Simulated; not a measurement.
# BaF3: a trial structure relaxed, part 2 of 2

Where does BaF3 go from the start given, anti-Na3As type (P6_3/mmc, No. 194)?

DFT PBE, scalar-relativistic, plane waves, PAW. The steps go on from the part before.

### Step 4. Relaxation repeated from the new cell


The input, input.yaml:

```yaml
crystal:
  lattice:
    - [4.6099855976, 0.0, 0.0]
    - [-2.3049927988, 3.9923646386, 0.0]
    - [0.0, 0.0, 7.6682341346]
  atoms:
    - { symbol: Ba, position: [0.3333333333, 0.6666666667, 0.25] }
    - { symbol: Ba, position: [0.6666666667, 0.3333333333, 0.75] }
    - { symbol: F, position: [0.0, 0.0, 0.25], spin: 0.23 }
    - { symbol: F, position: [0.0, 0.0, 0.75], spin: 0.23 }
    - { symbol: F, position: [0.3333333333, 0.6666666667, 0.6027208983], spin: 0.42 }
    - { symbol: F, position: [0.6666666667, 0.3333333333, 0.1027208983], spin: 0.42 }
    - { symbol: F, position: [0.3333333333, 0.6666666667, 0.8972791017], spin: 0.42 }
    - { symbol: F, position: [0.6666666667, 0.3333333333, 0.3972791017], spin: 0.42 }
basis:
  ecutwfc: 420
kpoints:
  mp_grid: { grid: [12, 12, 6] }
hamiltonian:
  xc: pbe
scf:
  occupations: { method: gaussian, width: 0.1 }
output:
  forces: true
  stress: true
  eigenvalues: true
  populations: true
magnetization:
  spin_polarized: true
relax:
  adjacent_minimum: "off"
  f_tol: 0.01
  max_steps: 80
  cell: { stress_tol: 0.05 }
```

Run with:

```console
dft run input.yaml --threads 1 --pin off --max-ram 2560MiB --backend cpu --events-out ev --progress --plain --runs-dir out
```

Standard output:

```text
Warning: RAYON_NUM_THREADS=1 ignored (pool sized by the plan → 1); use --threads N
Engine: dft, x86_64-unknown-linux-gnu
Pseudopotentials: kind: paw
Pseudopotential: Ba, paw, valence charge 10, recommended cutoff 420 eV (normal), Ba.paw
Pseudopotential: F, paw, valence charge 7, recommended cutoff 420 eV (normal), F.paw
Functional definition: PBE
  parameter kappa = 0.804
  parameter beta = 0.06672455060314922
  exchange = pbe_x(kappa = kappa, mu = beta*pi^2/3)
  correlation = pbe_c(beta = beta)
Crystal: 8 atoms, lattice volume = 141.132 Å³
Basis set: ecut = 420 eV, 2779 PW (Γ), exchange–correlation on 64×64×108 points (8 copies of the dense FFT grid, shifted against one another)
Bands: 41, of which v1, the nominal top of the filled ones, is band 31 counted from 1 (30 counted from 0)
Symmetry: 24 space group operations
Space group: P63/mmc (ITA 194), of the structure as read, at distance tolerance 5.2e-5 Å
Magnetic group: BNS 194.263 (UNI 1493), of the structure as read, at distance tolerance 5.2e-5 Å
k-points: 76 of 864
Non-local potential: Ba, projectors of the file, l = 0: 3, l = 1: 2, l = 2: 2, l = 3: 2
Non-local potential: F, projectors of the file, l = 0: 2, l = 1: 2, l = 2: 1
PAW form: soft (Blöchl's): semilocal exchange-correlation on the pseudo side does not see the compensation charge
PAW one-centre angular grid: Ba, 194 points (default); XC on 64 Gauss nodes
PAW one-centre angular grid: F, 110 points (default); XC on 64 Gauss nodes
Initial density: superposition of atomic densities (chi_scale 0.1, normalization cell, long waves kept (reshape's long-wave potential 0.00 eV rms))
Starting moments: Σ|m| = 2.14 μB on 6 of 8 sites
Initial wavefunctions: pseudopotential atomic-orbital guess
Functional: x = pbe(κ = 0.804, μ = 0.2195149727645171), c = pbe(β = 0.06672455060314922)
SCF iter   1: F=—  HF=-16762.200905 eV  |F-HF|=—  |Δ(HF+E_count)|=         —  Δρ=7.29e-2 (↑6.38e-2 ↓7.29e-2)  dr2=2.39e1  dr2_m=4.52e-1  M=1.746 μB ∫|m|=1.900 μB  β_m=0.30  ethr=3.10e-3  ⟨swp⟩=14.8  Hψ=44928  notcnv=0  defer=1
preconditioner: auto → Kerker (q_TF=auto, 2.379 Å⁻¹)  [metal: Δε(μ)=0.001 eV  Ē_g=13.306 eV  σ=0.100 eV  W_gap=0.01  n_scr=34 (ndim 8)  ℏωp=23.8 eV  f_vac=0.000  D(μ)=6.37/eV (n_scr^D=54)]
spin=Collinear: Kerker preconditioning applied to the charge; magnetization (m = ρ↑ − ρ↓) channel mixes plain (no charge-response kernel on spin).
SCF iter   2: F=—  HF=-16757.720263 eV  |F-HF|=—  |Δ(HF+E_count)|=    4.48e0  Δρ=3.64e-2 (↑2.49e-2 ↓3.64e-2)  dr2=6.96e0  dr2_m=2.17e-1  M=2.000 μB ∫|m|=2.095 μB  β_m=0.30  ethr=3.10e-3  ⟨swp⟩=5.2  Hψ=15224  notcnv=0  defer=420
SCF iter   3: F=—  HF=-16756.228199 eV  |F-HF|=—  |Δ(HF+E_count)|=    1.49e0  Δρ=3.14e-2 (↑1.49e-2 ↓3.14e-2)  dr2=3.20e0  dr2_m=3.04e-1  M=2.000 μB ∫|m|=2.091 μB  β_m=0.30  ethr=3.10e-3  ⟨swp⟩=6.5  Hψ=14498  notcnv=0  defer=428
SCF iter   4: F=—  HF=-16755.701398 eV  |F-HF|=—  |Δ(HF+E_count)|=   5.27e-1  Δρ=3.06e-2 (↑1.36e-2 ↓3.06e-2)  dr2=2.26e0  dr2_m=2.78e-1  M=2.000 μB ∫|m|=2.087 μB  β_m=0.30  ethr=3.10e-3  ⟨swp⟩=4.9  Hψ=12086  notcnv=0  defer=360
SCF iter   5: F=—  HF=-16755.149088 eV  |F-HF|=—  |Δ(HF+E_count)|=   5.52e-1  Δρ=3.23e-2 (↑1.32e-2 ↓3.23e-2)  dr2=1.55e0  dr2_m=3.10e-1  M=2.000 μB ∫|m|=2.092 μB  β_m=0.30  ethr=3.10e-3  ⟨swp⟩=5.8  Hψ=14963  notcnv=0  defer=365
SCF iter   6: F=—  HF=-16755.062581 eV  |F-HF|=—  |Δ(HF+E_count)|=   8.65e-2  Δρ=1.00e-2 (↑7.74e-3 ↓1.00e-2)  dr2=1.24e-1  dr2_m=2.57e-2  M=2.000 μB ∫|m|=2.072 μB  β_m=0.30  ethr=2.50e-3  ⟨swp⟩=2.2  Hψ=8066  notcnv=0  defer=344
SCF iter   7: F=—  HF=-16755.095946 eV  |F-HF|=—  |Δ(HF+E_count)|=   3.34e-2  Δρ=1.47e-2 (↑3.69e-3 ↓1.47e-2)  dr2=3.37e-1  dr2_m=6.84e-2  M=2.000 μB ∫|m|=2.074 μB  β_m=0.30  ethr=2.00e-4  ⟨swp⟩=2.7  Hψ=8066  notcnv=0  defer=342
SCF iter   8: F=—  HF=-16755.103986 eV  |F-HF|=—  |Δ(HF+E_count)|=   8.04e-3  Δρ=7.22e-3 (↑2.82e-3 ↓7.22e-3)  dr2=2.57e-2  dr2_m=1.39e-2  M=2.000 μB ∫|m|=2.075 μB  β_m=1.00  ethr=2.00e-4  ⟨swp⟩=2.0  Hψ=7907  notcnv=0  defer=342
SCF iter   9: F=—  HF=-16755.111167 eV  |F-HF|=—  |Δ(HF+E_count)|=   7.18e-3  Δρ=1.13e-2 (↑3.32e-3 ↓1.13e-2)  dr2=1.60e-1  dr2_m=2.52e-2  M=2.000 μB ∫|m|=2.081 μB  β_m=0.30  ethr=4.14e-5  ⟨swp⟩=2.2  Hψ=10418  notcnv=0  defer=342
SCF iter  10: F=—  HF=-16755.151306 eV  |F-HF|=—  |Δ(HF+E_count)|=   4.01e-2  Δρ=2.05e-2 (↑6.91e-3 ↓2.05e-2)  dr2=1.93e-1  dr2_m=6.56e-2  M=2.000 μB ∫|m|=2.075 μB  β_m=0.30  ethr=4.14e-5  ⟨swp⟩=2.0  Hψ=10758  notcnv=0  defer=342
[... 7 lines left out ...]
spin-set hold released at iteration 16 (site moments' squared step at or under half its running peak, from the soft ceiling on): the magnetisation degrees of freedom join the quasi-Newton model from the next iteration; the mixer history was flushed
[... 7 lines left out ...]
iter 24 did not close the SCF: its close was put off until two iterations running show no level that it waits for move by more than its bar (scf_convergence_deferred on its scf_iter line)
SCF iter  24: F=-16755.112805 eV  HF=-16755.112805 eV  |F-HF|=3.53e-10  |Δ(HF+E_count)|=   2.74e-8  Δρ=1.59e-6 (↑5.12e-7 ↓1.59e-6)  dr2=4.34e-9  dr2_m=8.67e-10  M=2.000 μB ∫|m|=2.076 μB  β_m=0.88  ethr=1.61e-10  ⟨swp⟩=15.7  Hψ=36655  notcnv=0
iter 25 did not close the SCF: its close was put off until two iterations running show no level that it waits for move by more than its bar (scf_convergence_deferred on its scf_iter line)
SCF iter  25: F=-16755.112805 eV  HF=-16755.112805 eV  |F-HF|=8.00e-11  |Δ(HF+E_count)|=   2.52e-9  Δρ=4.39e-7 (↑1.37e-7 ↓4.39e-7)  dr2=3.08e-10  dr2_m=5.84e-11  M=2.000 μB ∫|m|=2.076 μB  β_m=0.94  ethr=7.00e-12  ⟨swp⟩=1.4  Hψ=15593  notcnv=0
SCF iter  26: F=-16755.112805 eV  HF=-16755.112805 eV  |F-HF|=5.09e-11  |Δ(HF+E_count)|=  2.33e-10  Δρ=2.31e-7 (↑3.18e-8 ↓2.31e-7)  dr2=7.04e-11  dr2_m=1.63e-11  M=2.000 μB ∫|m|=2.076 μB  ethr=1.00e-12  ⟨swp⟩=1.0  Hψ=15298  notcnv=0
SCF 1 converged in 26 iterations: F = -16755.112805 eV  dr2 = 7.04e-11
relax step   1: F+E_penalty+E_count = -16755.11280503 eV  Δ(F+E_penalty+E_count) = +0.000e0 eV  max|allowed force component| = 6.447e-4 eV/Å  Δτ_max = 0.0000 Å  P = +0.000 GPa  Ω = 141.132 Å³  (26 SCF iters, dr2 threshold 1.00e-7 eV, accepted)
Initial density: handed on by an earlier stage of this run
Starting moments: Σ|m| = 2.14 μB on 6 of 8 sites; this step starts from the density that it was given
Initial wavefunctions: pseudopotential atomic-orbital guess (no wavefunctions were taken with the density)
iter 1 solved again at ethr=2.19e-6 eV; its pass at ethr=3.10e-3 eV (dr2=1.36e-3 eV) is discarded
SCF iter   1: F=—  HF=-16755.112804 eV  |F-HF|=—  |Δ(HF+E_count)|=         —  Δρ=1.57e-6 (↑1.26e-6 ↓1.57e-6)  dr2=9.46e-9  dr2_m=1.08e-10  M=2.000 μB ∫|m|=2.076 μB  β_m=0.30  ethr=2.19e-6  ⟨swp⟩=2.8  Hψ=48068  notcnv=0
eigensolver tolerance schedule: the retry pair's looser diagonalisation over-reported the residual by 143440.55 of it (diagonalisation noise at an unbounded share of the residual, at the tolerance the schedule requests for it); recorded, not acted on — ethr = c·dr2/N_el stays at c = 1.0e-1
preconditioner: auto → Kerker (q_TF=auto, 2.379 Å⁻¹)  [metal: Δε(μ)=0.002 eV  Ē_g=16.476 eV  σ=0.100 eV  W_gap=0.01  n_scr=34 (ndim 8)  ℏωp=24.6 eV  f_vac=0.103  D(μ)=12.66/eV (n_scr^D=146)]
spin=Collinear: Kerker preconditioning applied to the charge; magnetization (m = ρ↑ − ρ↓) channel mixes plain (no charge-response kernel on spin).
SCF iter   2: F=—  HF=-16755.112805 eV  |F-HF|=—  |Δ(HF+E_count)|=   6.36e-7  Δρ=3.31e-6 (↑8.11e-7 ↓3.31e-6)  dr2=1.86e-8  dr2_m=2.86e-9  M=2.000 μB ∫|m|=2.076 μB  β_m=0.30  ethr=1.53e-11  ⟨swp⟩=3.2  Hψ=15945  notcnv=0
SCF iter   3: F=—  HF=-16755.112805 eV  |F-HF|=—  |Δ(HF+E_count)|=   1.00e-9  Δρ=7.57e-7 (↑5.35e-7 ↓7.57e-7)  dr2=1.24e-9  dr2_m=8.59e-11  M=2.000 μB ∫|m|=2.076 μB  β_m=0.24  ethr=1.53e-11  ⟨swp⟩=1.0  Hψ=6232  notcnv=0
SCF iter   4: F=—  HF=-16755.112805 eV  |F-HF|=—  |Δ(HF+E_count)|=  1.42e-10  Δρ=5.04e-7 (↑3.91e-7 ↓5.04e-7)  dr2=7.78e-10  dr2_m=1.65e-11  M=2.000 μB ∫|m|=2.076 μB  β_m=0.62  ethr=2.00e-12  ⟨swp⟩=1.0  Hψ=6232  notcnv=0
```

Wall time 5.5 min (1 thread of Intel Xeon Platinum 8259CL at 2.50GHz (Skylake/Cascade Lake), shared host).

It was stopped at the time limit.

### Step 5. Results

This closing draws on all 2 parts. Changes of volume or cell count from the first structure of part 1.

Formation energies count from the elements, computed with the same settings in runs not shown here.

| quantity | value |
| --- | --- |
| cell | a = 4.610 Å, b = 4.610 Å, c = 7.668 Å, α = 90.00°, β = 90.00°, γ = 120.00° |
| space group | P6_3/mmc (No. 194) |
| volume | 17.64 Å³/atom |
| gap on the mesh | none (metal) |
| formation energy from the elements | -2.805 eV/atom |
| largest moment | 0.38 μB |

The space group stayed P6_3/mmc, and from the first guess the volume went from 16.59 to 17.64 Å³/atom. With -2.81 eV/atom it lies under the elements, which doesn't yet make it stable against other compounds of them.
